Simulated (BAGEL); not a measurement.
**CH6FNSi (SMILES NC(F)[SiH3]) at HF/cc-pVDZ (density fitting with qzvpp-jkfit)**

What is the energy change on altering one bond length of CH6FNSi at HF/cc-pVDZ (density fitting with qzvpp-jkfit)? 

The results are computed with BAGEL 1.2.2.

6 further runs of the same task are left out: 5 that didn't finish, 1 set aside as unsound or not needed.

**1. Starting point**

CH6FNSi has 10 atoms, charge 0, and is taken as a singlet. As SMILES, `NC(F)[SiH3]`. Geometry: relaxed at PBE0-D4/def2-TZVP. This is one conformer, not always the lowest.

Bond lengths: N1–C2 1.404 Å, C2–F3 1.424 Å, C2–Si4 1.905 Å, N1–H5 1.010 Å, N1–H6 1.011 Å, C2–H7 1.095 Å, Si4–H8 1.488 Å, Si4–H9 1.485 Å, Si4–H10 1.484 Å. Some angles: N1–C2–F3 112.9°, N1–C2–Si4 111.4°, F3–C2–Si4 107.5°, N1–C2–H7 109.0°, F3–C2–H7 104.9°, Si4–C2–H7 111.0°, C2–N1–H5 113.5°, C2–N1–H6 113.8°, C2–Si4–H8 108.0°, C2–Si4–H9 109.4°.

**2. A single-point energy at HF/cc-pVDZ (density fitting with qzvpp-jkfit)**

hf.json reads:

```json
{ "bagel" : [

{
  "title" : "molecule",
  "basis" : "cc-pvdz.json",
  "df_basis" : "qzvpp-jkfit",
  "angstrom" : true,
  "geometry" : [
    { "atom" : "N", "xyz" : [      -0.709300,       1.106200,      -0.683700 ] },
    { "atom" : "C", "xyz" : [       0.455500,       0.478500,      -0.215300 ] },
    { "atom" : "F", "xyz" : [       1.309800,       0.039200,      -1.266300 ] },
    { "atom" : "Si", "xyz" : [       0.043500,      -1.040200,       0.858700 ] },
    { "atom" : "H", "xyz" : [      -1.314600,       0.492200,      -1.210300 ] },
    { "atom" : "H", "xyz" : [      -0.533600,       1.953500,      -1.206700 ] },
    { "atom" : "H", "xyz" : [       1.050900,       1.206200,       0.345400 ] },
    { "atom" : "H", "xyz" : [      -0.942300,      -1.872100,       0.117600 ] },
    { "atom" : "H", "xyz" : [      -0.551100,      -0.588800,       2.142400 ] },
    { "atom" : "H", "xyz" : [       1.274200,      -1.825900,       1.121100 ] }
  ]
},

{
  "title" : "hf"
},

{
  "title" : "print",
  "file" : "orbitals.molden",
  "orbitals" : true
}

]}
```

The basis set cc-pVDZ is read from a file made from the Basis Set Exchange's data (not shown).

Started as:

```
$ BAGEL_NUM_THREADS=1 BAGEL hf.json > hf.out
```

Log:

```text
* using 1 threads per process

  ===============================================================
  ===============================================================

  *** Geometry ***

  { "atom" : "N", "xyz" : [     -1.340383,      2.090415,     -1.292006 ] },
  { "atom" : "C", "xyz" : [      0.860770,      0.904234,     -0.406858 ] },
  { "atom" : "F", "xyz" : [      2.475163,      0.074077,     -2.392960 ] },
  { "atom" : "Si", "xyz" : [      0.082203,     -1.965693,      1.622708 ] },
  { "atom" : "H", "xyz" : [     -2.484234,      0.930123,     -2.287136 ] },
  { "atom" : "H", "xyz" : [     -1.008358,      3.691580,     -2.280333 ] },
  { "atom" : "H", "xyz" : [      1.985913,      2.279388,      0.652711 ] },
  { "atom" : "H", "xyz" : [     -1.780689,     -3.537756,      0.222232 ] },
  { "atom" : "H", "xyz" : [     -1.041428,     -1.112671,      4.048549 ] },
  { "atom" : "H", "xyz" : [      2.407889,     -3.450451,      2.118572 ] },

  Number of auxiliary basis functions:      465

  Since a DF basis is specified, we compute 2- and 3-index integrals:
    o Being stored without compression. Storage requirement is 0.030 GB

  Number of basis functions:       90
  Number of electrons      :       42

    * METHOD: MOLECULE                             0.17

  *** RHF ***

  === Nuclear Repulsion ===
   174.1751272621

      * DIIS with orbital gradients will be used.

  === RHF iteration (cc-pvdz.json) ===
      0       -483.97764563          0.01389365           0.05
      1       -484.12994961          0.00750121           0.05
      2       -484.17134023          0.00140116           0.05
      3       -484.17332106          0.00043735           0.05
      4       -484.17344699          0.00009918           0.05
      5       -484.17345988          0.00003454           0.05
      6       -484.17346138          0.00001100           0.05
      7       -484.17346155          0.00000252           0.05
      8       -484.17346156          0.00000086           0.05
      9       -484.17346156          0.00000031           0.05
     10       -484.17346156          0.00000012           0.05
     11       -484.17346156          0.00000005           0.05
     12       -484.17346156          0.00000002           0.05
     13       -484.17346156          0.00000001           0.05
    * SCF iteration converged.

    * Permanent dipole moment:
           (    0.403733,    -0.328660,    -0.124160) a.u.

    * METHOD: HF                                   0.79

    * METHOD: PRINT                                0.01

  ===============================================================
```

Run time: 1.1 s. Hardware: 1 thread of Intel Xeon 6975P-C (Granite Rapids), shared host; peak memory 0.12 GiB.

**3. The distorted shape at the same level**

input.json reads:

```json
{ "bagel" : [

{
  "title" : "molecule",
  "basis" : "cc-pvdz.json",
  "df_basis" : "qzvpp-jkfit",
  "angstrom" : "true",
  "geometry" : [
    { "atom" : "N", "xyz" : [      -1.641118,       1.608348,      -1.058411 ] },
    { "atom" : "C", "xyz" : [       0.455500,       0.478500,      -0.215300 ] },
    { "atom" : "F", "xyz" : [       1.309800,       0.039200,      -1.266300 ] },
    { "atom" : "Si", "xyz" : [       0.043500,      -1.040200,       0.858700 ] },
    { "atom" : "H", "xyz" : [      -2.246418,       0.994348,      -1.585011 ] },
    { "atom" : "H", "xyz" : [      -1.465418,       2.455648,      -1.581411 ] },
    { "atom" : "H", "xyz" : [       1.050900,       1.206200,       0.345400 ] },
    { "atom" : "H", "xyz" : [      -0.942300,      -1.872100,       0.117600 ] },
    { "atom" : "H", "xyz" : [      -0.551100,      -0.588800,       2.142400 ] },
    { "atom" : "H", "xyz" : [       1.274200,      -1.825900,       1.121100 ] }
  ]
},

{
  "title" : "hf"
},

{
  "title" : "print",
  "file" : "orbitals.molden",
  "orbitals" : "true"
}

]}
```

The basis set cc-pVDZ is read from a file made from the Basis Set Exchange's data (not shown).

Started as:

```
$ BAGEL_NUM_THREADS=1 BAGEL input.json > input.out
```

Log:

```text
* using 1 threads per process

  ===============================================================
  ===============================================================

  *** Geometry ***

  { "atom" : "N", "xyz" : [     -3.101264,      3.039337,     -2.000107 ] },
  { "atom" : "C", "xyz" : [      0.860770,      0.904234,     -0.406858 ] },
  { "atom" : "F", "xyz" : [      2.475163,      0.074077,     -2.392960 ] },
  { "atom" : "Si", "xyz" : [      0.082203,     -1.965693,      1.622708 ] },
  { "atom" : "H", "xyz" : [     -4.245115,      1.879045,     -2.995237 ] },
  { "atom" : "H", "xyz" : [     -2.769239,      4.640502,     -2.988434 ] },
  { "atom" : "H", "xyz" : [      1.985913,      2.279388,      0.652711 ] },
  { "atom" : "H", "xyz" : [     -1.780689,     -3.537756,      0.222232 ] },
  { "atom" : "H", "xyz" : [     -1.041428,     -1.112671,      4.048549 ] },
  { "atom" : "H", "xyz" : [      2.407889,     -3.450451,      2.118572 ] },

  Number of auxiliary basis functions:      465

  Since a DF basis is specified, we compute 2- and 3-index integrals:
    o Being stored without compression. Storage requirement is 0.030 GB

  Number of basis functions:       90
  Number of electrons      :       42

    * METHOD: MOLECULE                             0.17

  *** RHF ***

  === Nuclear Repulsion ===
   153.6160295556

      * DIIS with orbital gradients will be used.

  === RHF iteration (cc-pvdz.json) ===
      0       -483.59136207          0.02015730           0.05
      1       -483.59079527          0.02398602           0.05
      2       -483.96208162          0.00256352           0.05
      3       -483.96907135          0.00125652           0.05
      4       -483.97081865          0.00039618           0.05
      5       -483.97103947          0.00022296           0.05
      6       -483.97109941          0.00009355           0.05
      7       -483.97111819          0.00001999           0.05
      8       -483.97111912          0.00000750           0.05
      9       -483.97111925          0.00000447           0.05
     10       -483.97111931          0.00000264           0.05
     11       -483.97111933          0.00000118           0.05
     12       -483.97111934          0.00000046           0.05
     13       -483.97111934          0.00000021           0.05
     14       -483.97111934          0.00000009           0.05
     15       -483.97111934          0.00000002           0.05
     16       -483.97111934          0.00000001           0.05
     17       -483.97111934          0.00000001           0.05
    * SCF iteration converged.

    * Permanent dipole moment:
           (   -0.107334,     0.095730,    -0.343229) a.u.

    * METHOD: HF                                   1.00

    * METHOD: PRINT                                0.01

  ===============================================================
```

It took 1.4 s on 1 thread of Intel Xeon 6975P-C (Granite Rapids), shared host; peak memory 0.12 GiB.

**4. Outcome**

At HF/cc-pVDZ (density fitting with qzvpp-jkfit):

| quantity | value |
| --- | --- |
| first shape: total energy | -484.17346 Eh |
| first shape: dipole moment | 1.36 D |
| first shape: HOMO energy | -11.56 eV |
| first shape: LUMO energy | 4.23 eV |
| first shape: HOMO–LUMO gap | 15.79 eV |
| distorted shape: total energy | -483.97112 Eh |
| distorted shape: dipole moment | 0.95 D |
| distorted shape: HOMO energy | -8.87 eV |
| distorted shape: LUMO energy | 0.67 eV |
| distorted shape: HOMO–LUMO gap | 9.55 eV |
| energy change with the N1–C2 bond stretched from 1.404 to 2.526 Å | 5.506 eV |

**Reading.** One bond (distorted shape) is far stretched, which a spin-restricted single reference describes badly; a broken-symmetry solution may lie lower. With the N1–C2 bond stretched from 1.404 to 2.526 Å the energy rises by 5.51 eV (127 kcal/mol). The first shape isn't relaxed at this level, so the change isn't measured from a minimum. A restricted reference can't describe the breaking bond well at this length.
